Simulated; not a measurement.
**C3H6F2 (1,3-difluoropropane) at SVWN5/cc-pVDZ**

What is the electronic atomisation energy of C3H6F2 (1,3-difluoropropane) at SVWN5/cc-pVDZ? 

The results are computed with an electronic-structure code.

**1. The structure to begin with**

The species is C3H6F2 (11 atoms), meant as a singlet with charge 0. SMILES: `FCCCF`. The coordinates come from a PBE0-D4/def2-TZVP relaxation. This is one conformer, not always the lowest.

Bond lengths: F1–C2 1.383 Å, C2–C3 1.509 Å, C3–C4 1.507 Å, C4–F5 1.386 Å, C2–H6 1.096 Å, C2–H7 1.093 Å, C3–H8 1.093 Å, C3–H9 1.095 Å, C4–H10 1.095 Å, C4–H11 1.093 Å. Some angles: F1–C2–C3 109.8°, C2–C3–C4 112.4°, C3–C4–F5 110.3°, F1–C2–H6 107.7°, F1–C2–H7 107.9°, C3–C2–H6 111.1°, C3–C2–H7 111.3°, C2–C3–H8 109.6°, C2–C3–H9 109.3°, C4–C3–H8 109.6°.

**2. The energy at SVWN5/cc-pVDZ**

The input, job.yaml:

```yaml
crystal:
  periodic: [false, false, false]
  atoms:
    - {symbol: F, position_ang: [-1.964400, 1.432700, -0.107100]}
    - {symbol: C, position_ang: [-0.715300, 1.000700, 0.300600]}
    - {symbol: C, position_ang: [-0.375000, -0.298800, -0.387800]}
    - {symbol: C, position_ang: [0.967500, -0.838200, 0.034700]}
    - {symbol: F, position_ang: [1.975600, 0.040200, -0.331200]}
    - {symbol: H, position_ang: [-0.744500, 0.875300, 1.388600]}
    - {symbol: H, position_ang: [0.008000, 1.781800, 0.054100]}
    - {symbol: H, position_ang: [-0.388200, -0.154300, -1.471600]}
    - {symbol: H, position_ang: [-1.138100, -1.046200, -0.147100]}
    - {symbol: H, position_ang: [1.026200, -0.968100, 1.120800]}
    - {symbol: H, position_ang: [1.173400, -1.798000, -0.445900]}
basis:
  gaussian: {orbitals: cc-pVDZ}
output: {orbitals: {seedname: orbitals}}
accuracy: high
hamiltonian: {xc: {name: SVWN5}}
```

On the command line:

```bash
$ dft run job.yaml --threads 1 --pin off --max-ram 3480MiB --events-out events.jsonl --progress --plain --runs-dir runs
```

The log of the run:

```text
Warning: RAYON_NUM_THREADS=1 ignored (pool sized by the plan → 1); use --threads N
Functional definition: SVWN5
  name "SVWN5"
  exchange = slater_x
  correlation = vwn5_c
2402 factors; integrals over basis functions are off by at most 3.6e-9 eV
mean field evaluation 1: about -8570.4403 eV, gradient 5.4e1 eV
mean field evaluation 2: about -8563.5763 eV, gradient 7.4e1 eV
mean field evaluation 4: about -8577.5987 eV, gradient 5.1e0 eV
mean field evaluation 8: about -8577.6235 eV, gradient 2.5e-1 eV
mean field evaluation 16: about -8577.6236 eV, gradient 9.2e-5 eV
mean field -8577.62363269 eV, -315.2218543792 hartree, gradient 7.0e-8 eV, S^2 0.000000; 0 other end points of the search recorded, 0 dependent functions left out
reference -8577.62363578 eV, -315.2218544928 hartree; 21, 21 occupied and 79, 79 virtual orbitals, 2402 factors
Total energy: -8577.62363578 eV, -315.2218544928 hartree
```

Run time: 6 s. Hardware: 1 thread of Arm Neoverse V1, shared host; peak memory 0.28 GiB.

**3. The C atom, same level**

The input, run.yaml:

```yaml
crystal:
  periodic: [false, false, false]
  atoms:
    - {symbol: C, position_ang: [0.000000, 0.000000, 0.000000]}
basis:
  gaussian:
    orbitals: cc-pVDZ
magnetization:
  spin_polarized: true
  initial_magnetization: 2
hamiltonian:
  xc: {name: SVWN5}
accuracy: high
```

Run the same way, it converges to -37.45778 Eh (log not shown).

**4. The F atom**

The input, input.yaml:

```yaml
crystal:
  periodic: [false, false, false]
  atoms:
    - {symbol: F, position_ang: [0.000000, 0.000000, 0.000000]}
basis:
  gaussian: {orbitals: cc-pVDZ}
total_charge: 0
magnetization: {spin_polarized: true, initial_magnetization: 1}
hamiltonian: {xc: {name: SVWN5}}
accuracy: high
```

Run the same way, it converges to -99.06020 Eh (log not shown).

**5. The H atom at the same level**

The input, job.yaml:

```yaml
basis:
  gaussian: {orbitals: cc-pVDZ}
crystal:
  periodic: [false, false, false]
  atoms:
    - {symbol: H, position_ang: [0.000000, 0.000000, 0.000000]}
magnetization: {spin_polarized: true, initial_magnetization: 1}
hamiltonian: {xc: {name: SVWN5}}
accuracy: high
```

On the command line:

```bash
$ dft run job.yaml --threads 1 --pin off --max-ram 3480MiB --events-out events.jsonl --progress --plain --runs-dir runs
```

The log of the run:

```text
Warning: RAYON_NUM_THREADS=1 ignored (pool sized by the plan → 1); use --threads N
Functional definition: SVWN5
  name "SVWN5"
  exchange = slater_x
  correlation = vwn5_c
15 factors; integrals over basis functions are off by at most 4.6e-8 eV
mean field evaluation 1: about -12.9914 eV, gradient 3.1e-1 eV
mean field evaluation 2: about -12.9913 eV, gradient 3.1e-1 eV
mean field evaluation 4: about -12.9925 eV, gradient 1.4e-5 eV
mean field evaluation 8: about -12.9925 eV, gradient 3.2e-8 eV
mean field -12.99253359 eV, -0.4774668029 hartree, gradient 3.2e-8 eV, S^2 0.750000; 0 other end points of the search recorded, 0 dependent functions left out
reference -12.99253504 eV, -0.4774668559 hartree; 1, 0 occupied and 4, 5 virtual orbitals, 15 factors
Total energy: -12.99253504 eV, -0.4774668559 hartree
```

Run time: 0.1 s. Hardware: 1 thread of Arm Neoverse V1, shared host.

**6. Outcome**

Level: SVWN5/cc-pVDZ.

| quantity | value |
| --- | --- |
| molecule: total energy | -315.22185 Eh |
| molecule: HOMO energy | -7.32 eV |
| molecule: LUMO energy | 0.75 eV |
| molecule: HOMO–LUMO gap | 8.07 eV |
| C atom: total energy | -37.45778 Eh |
| C atom: ⟨S²⟩ | 2.002 |
| F atom: total energy | -99.06020 Eh |
| F atom: ⟨S²⟩ | 0.751 |
| H atom: total energy | -0.47747 Eh |
| H atom: ⟨S²⟩ | 0.750 |
| electronic atomisation energy | 50.703 eV |

Taking the molecule apart into free atoms costs 50.70 eV (1169 kcal/mol), before zero-point energy and without spin-orbit coupling.
